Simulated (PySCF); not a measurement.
# AgBr (silver bromide) at 6 levels

We compute a comparison of 6 runs (HF/STO-3G, BLYP/def2-TZVPPD, TPSS/def2-TZVPPD, r2SCAN/def2-TZVPPD, revPBE/def2-TZVPPD, SCS-MP2/def2-TZVPPD) of AgBr (silver bromide). Input form: a Python script.

The calculation is run with PySCF 2.14.0.

2 further runs of the same task are left out: 2 set aside as unsound or not needed.

### Step 1. The molecule

AgBr: 2 atoms, total charge 0, spin state singlet. As SMILES, `[Br][Ag]`. The Br1–Ag2 distance was set to 2.770 Å, away from the relaxed value.

Bond lengths: Br1–Ag2 2.770 Å.

### Step 2. A single-point energy at HF/STO-3G (run 1)

Input file mol.xyz:

```xyz
2

Br     1.347566    -0.502387     0.674210
Ag    -1.010500     0.333200    -0.515000
```

Input file run.py:

```python
from pyscf import gto, scf

mol = gto.Mole()
mol.atom = 'mol.xyz'
mol.verbose = 3
mol.spin = 0
mol.charge = 0
mol.basis = 'sto-3g'
mol.max_memory = 1860
mol.build()

mf = scf.RHF(mol)
mf.conv_tol = 1e-10
mf.kernel()
if not mf.converged:
    mf = mf.newton().run(mf.mo_coeff, mf.mo_occ)

etot = mf.e_tot
print('E(%s) = %.9f' % ('HF', etot))
```

Launch:

```sh
$ OMP_NUM_THREADS=1 python run.py
```

The program printed:

```text
converged SCF energy = -7691.1013170559
E(HF) = -7691.101317056
```

It took 3.9 s on 1 thread of Intel Xeon at 2.50GHz (Skylake/Cascade Lake), shared host; peak memory 0.12 GiB.

### Step 3. A single-point energy at BLYP/def2-TZVPPD (core potential) (run 2)

Input file calc.py:

```python
from pyscf import gto, dft

mol = gto.Mole()
mol.atom = '''
Br   1.347566  -0.502387   0.674210
Ag  -1.010500   0.333200  -0.515000
'''
mol.ecp = {'Ag': 'def2-svp'}
mol.basis = 'def2-tzvppd'
mol.max_memory = 1860
mol.charge = 0
mol.verbose = 3
mol.spin = 0
mol.build()

calc0 = dft.RKS(mol, xc='blyp')
calc0.conv_tol = 1e-10
calc0.grids.level = 5
calc0.kernel()
if not calc0.converged:
    calc0 = calc0.newton().run(calc0.mo_coeff, calc0.mo_occ)

e_tot = calc0.e_tot
print(f'total energy: {e_tot:.8f} hartree')
```

Launch:

```sh
$ OMP_NUM_THREADS=1 python calc.py
```

The program printed:

```text
converged SCF energy = -2721.17126512933
total energy: -2721.17126513 hartree
```

Wall time 42 s (1 thread of Intel Xeon at 2.50GHz (Skylake/Cascade Lake), shared host); peak memory 0.57 GiB.

Run 3 isn't shown in full; the table further down has it.

### Step 4. The energy at r2SCAN/def2-TZVPPD (core potential) (run 4)

Input file input.py:

```python
from pyscf import gto, dft

mol = gto.M(
    atom='''
Br       1.347566      -0.502387       0.674210
Ag      -1.010500       0.333200      -0.515000
''',
    max_memory=1860,
    ecp={'Ag': 'def2-svp'},
    basis='def2-tzvppd',
    spin=0,
    charge=0,
    verbose=3,
)

mf = dft.RKS(mol)
mf.xc = 'r2scan'
mf.conv_tol = 1e-10
mf.grids.level = 5
mf.kernel()
if not mf.converged:
    mf = mf.newton().run(mf.mo_coeff, mf.mo_occ)

etot = mf.e_tot
print(f'total energy: {etot:.8f} hartree')
```

Launch:

```sh
$ OMP_NUM_THREADS=1 python input.py
```

The program printed:

```text
converged SCF energy = -2721.20401397146
total energy: -2721.20401397 hartree
```

Run time: 69 s. Hardware: 1 thread of Intel Xeon at 2.50GHz (Skylake/Cascade Lake), shared host; peak memory 0.65 GiB.

Run 5 isn't shown in full; the table further down has it.

### Step 5. The energy at SCS-MP2/def2-TZVPPD (core potential) (run 6)

Input file geometry.xyz:

```xyz
2

Br     1.347566    -0.502387     0.674210
Ag    -1.010500     0.333200    -0.515000
```

Input file calc.py:

```python
from pyscf import gto, scf, mp

mol = gto.Mole()
mol.atom = 'geometry.xyz'
mol.charge = 0
mol.max_memory = 1860
mol.verbose = 4
mol.basis = 'def2-tzvppd'
mol.ecp = {'Ag': 'def2-svp'}
mol.build()

myscf = scf.RHF(mol)
myscf.conv_tol = 1e-10
myscf.kernel()
if not myscf.converged:
    myscf = myscf.newton().run(myscf.mo_coeff, myscf.mo_occ)

pt = mp.MP2(myscf, frozen=9).run()
etot = myscf.e_tot + 1.2 * pt.e_corr_os + pt.e_corr_ss / 3
print('E(%s) = %.9f' % ('SCS-MP2', etot))
```

Launch:

```sh
$ OMP_NUM_THREADS=1 python calc.py
```

The program printed:

```text
PySCF version 2.14.0

[INPUT] num. atoms = 2
[INPUT] num. electrons = 54
[INPUT] charge = 0
[INPUT] spin (= nelec alpha-beta = 2S) = 0
[INPUT] symmetry False subgroup None
[INPUT] Mole.unit = angstrom
[INPUT] Symbol           X                Y                Z      unit          X                Y                Z       unit  Magmom
[INPUT]  1 Br     1.347566000000  -0.502387000000   0.674210000000 AA    2.546530674776  -0.949373838542   1.274072250443 Bohr   0.0
[INPUT]  2 Ag    -1.010500000000   0.333200000000  -0.515000000000 AA   -1.909568248873   0.629656744705  -0.973208954151 Bohr   0.0

nuclear repulsion = 127.040727442068
number of shells = 35
number of NR pGTOs = 193
number of NR cGTOs = 113
basis = def2-tzvppd
ecp = {'Ag': 'def2-svp'}

******** <class 'pyscf.scf.hf.RHF'> ********
method = RHF
initial guess = minao
damping factor = 0
level_shift factor = 0
DIIS = <class 'pyscf.scf.diis.CDIIS'>
diis_start_cycle = 1
diis_space = 8
diis_damp = 0
SCF conv_tol = 1e-10
SCF conv_tol_grad = None
SCF max_cycles = 50
direct_scf = True
direct_scf_tol = 1e-13
Set gradient conv threshold to 1e-05
Initial guess from minao.
init E= -2706.04670726381
  HOMO = -0.655917010144545  LUMO = -0.570897708760696  gap/eV = 2.31349
cycle= 1 E= -2717.81934668247  delta_E= -11.8  |g|= 2.31  |ddm|= 4.97
  HOMO = -0.0678783295468344  LUMO = 0.0251794835632125  gap/eV = 2.53223
cycle= 2 E= -2717.9609349563  delta_E= -0.142  |g|= 2.14  |ddm|= 2.74
  HOMO = -0.348989955977898  LUMO = -0.0338314231144918  gap/eV = 8.57590
cycle= 3 E= -2718.57862423515  delta_E= -0.618  |g|= 0.0992  |ddm|= 1.27
  HOMO = -0.348785621065391  LUMO = -0.0318759057722797  gap/eV = 8.62355
cycle= 4 E= -2718.5828210248  delta_E= -0.0042  |g|= 0.0239  |ddm|= 0.215
  HOMO = -0.346339320454481  LUMO = -0.0328641570824606  gap/eV = 8.53009
cycle= 5 E= -2718.58357217332  delta_E= -0.000751  |g|= 0.0119  |ddm|= 0.0778
  HOMO = -0.343126942953212  LUMO = -0.0341960447936933  gap/eV = 8.40644
cycle= 6 E= -2718.5837839879  delta_E= -0.000212  |g|= 0.00435  |ddm|= 0.0443
  HOMO = -0.342407141385586  LUMO = -0.0345834128925979  gap/eV = 8.37631
cycle= 7 E= -2718.58380844201  delta_E= -2.45e-05  |g|= 0.00161  |ddm|= 0.0142
  HOMO = -0.342243945735535  LUMO = -0.0345787826072727  gap/eV = 8.37200
cycle= 8 E= -2718.58381126177  delta_E= -2.82e-06  |g|= 0.000481  |ddm|= 0.00513
  HOMO = -0.342244078602595  LUMO = -0.0345815043984948  gap/eV = 8.37193
cycle= 9 E= -2718.58381157314  delta_E= -3.11e-07  |g|= 0.00015  |ddm|= 0.00186
  HOMO = -0.34224285069604  LUMO = -0.0345827380179676  gap/eV = 8.37186
cycle= 10 E= -2718.58381160194  delta_E= -2.88e-08  |g|= 5.48e-05  |ddm|= 0.000568
  HOMO = -0.342251727717906  LUMO = -0.0345785965218029  gap/eV = 8.37221
cycle= 11 E= -2718.58381160438  delta_E= -2.44e-09  |g|= 1.75e-05  |ddm|= 0.000144
  HOMO = -0.342249415139912  LUMO = -0.0345788545236378  gap/eV = 8.37214
cycle= 12 E= -2718.58381160469  delta_E= -3.08e-10  |g|= 5.37e-06  |ddm|= 4.53e-05
  HOMO = -0.342249156768122  LUMO = -0.0345787858441347  gap/eV = 8.37214
cycle= 13 E= -2718.5838116047  delta_E= -1.18e-11  |g|= 2.23e-06  |ddm|= 1.25e-05
  HOMO = -0.34224929911747  LUMO = -0.0345787807377795  gap/eV = 8.37214
Extra cycle  E= -2718.58381160471  delta_E= -1.18e-11  |g|= 1.26e-06  |ddm|= 3.54e-06
converged SCF energy = -2718.58381160471

******** <class 'pyscf.mp.mp2.RMP2'> ********
nocc = 18, nmo = 104
frozen orbitals 9
E(RMP2) = -2719.50668987643  E_corr = -0.922878271717731
E(SCS-RMP2) = -2719.43196956224  E_corr = -0.848157957530942
E_corr(same-spin) = -0.29918765599654
E_corr(oppo-spin) = -0.623690615721191
E(SCS-MP2) = -2719.431969562
```

It took 17 s on 1 thread of Intel Xeon at 2.50GHz (Skylake/Cascade Lake), shared host; peak memory 0.36 GiB.

### Step 6. The series

| run | level | core potential | integration grid | energy (Eh) | dipole moment (D) of the reference | HOMO energy (eV) | LUMO energy (eV) | wall time |
| --- | --- | --- | --- | --- | --- | --- | --- | --- |
| 1 | HF/STO-3G | – | – | -7691.101317 | 7.32 | -2.79 | 2.97 | 3.9 s |
| 2 | BLYP/def2-TZVPPD (core potential) | def2-svp | 5 | -2721.171265 | 5.45 | -5.91 | -4.56 | 42 s |
| 3 | TPSS/def2-TZVPPD (core potential) | def2-svp | 5 | -2721.023775 | 6.08 | -5.99 | -4.33 | 76 s |
| 4 | r2SCAN/def2-TZVPPD (core potential) | def2-svp | 5 | -2721.204014 | 6.31 | -6.14 | -4.30 | 69 s |
| 5 | revPBE/def2-TZVPPD (core potential) | def2-svp | 5 | -2721.013100 | 5.82 | -5.91 | -4.42 | 55 s |
| 6 | SCS-MP2/def2-TZVPPD (core potential) | def2-svp | – | -2719.431970 | 8.71 | -9.31 | -0.94 | 17 s |

### Step 7. Results

| quantity | value |
| --- | --- |
| run 6: total energy | -2719.43197 Eh |
| run 6: dipole moment (Hartree–Fock density) | 8.71 D |
| run 6: HOMO energy (Hartree–Fock orbitals) | -9.31 eV |
| run 6: LUMO energy (Hartree–Fock orbitals) | -0.94 eV |
| run 6: HOMO–LUMO gap (Hartree–Fock orbitals) | 8.37 eV |
| run 6: correlation energy (9 core orbitals frozen) | -848.2 mEh |

**Reading.** Over runs 1, 2, 3, 4, 5 the dipole moment (its size) runs from 5.45 D (BLYP/def2-TZVPPD) to 7.32 D (HF/STO-3G). The two ends differ in method and basis and core potential. Over runs 1, 2, 3, 4, 5 the HOMO–LUMO gap runs from 1.35 eV (BLYP/def2-TZVPPD) to 5.75 eV (HF/STO-3G). Totals of different functionals can't be ranked against each other. Some runs of one species differ in core potentials or relativity; totals across that change don't compare. In run 1 the basis is minimal, so the values are rough. In run 1 relativity is left out where basis or elements ask for it. All runs together took 4.4 min, the longest 76 s.
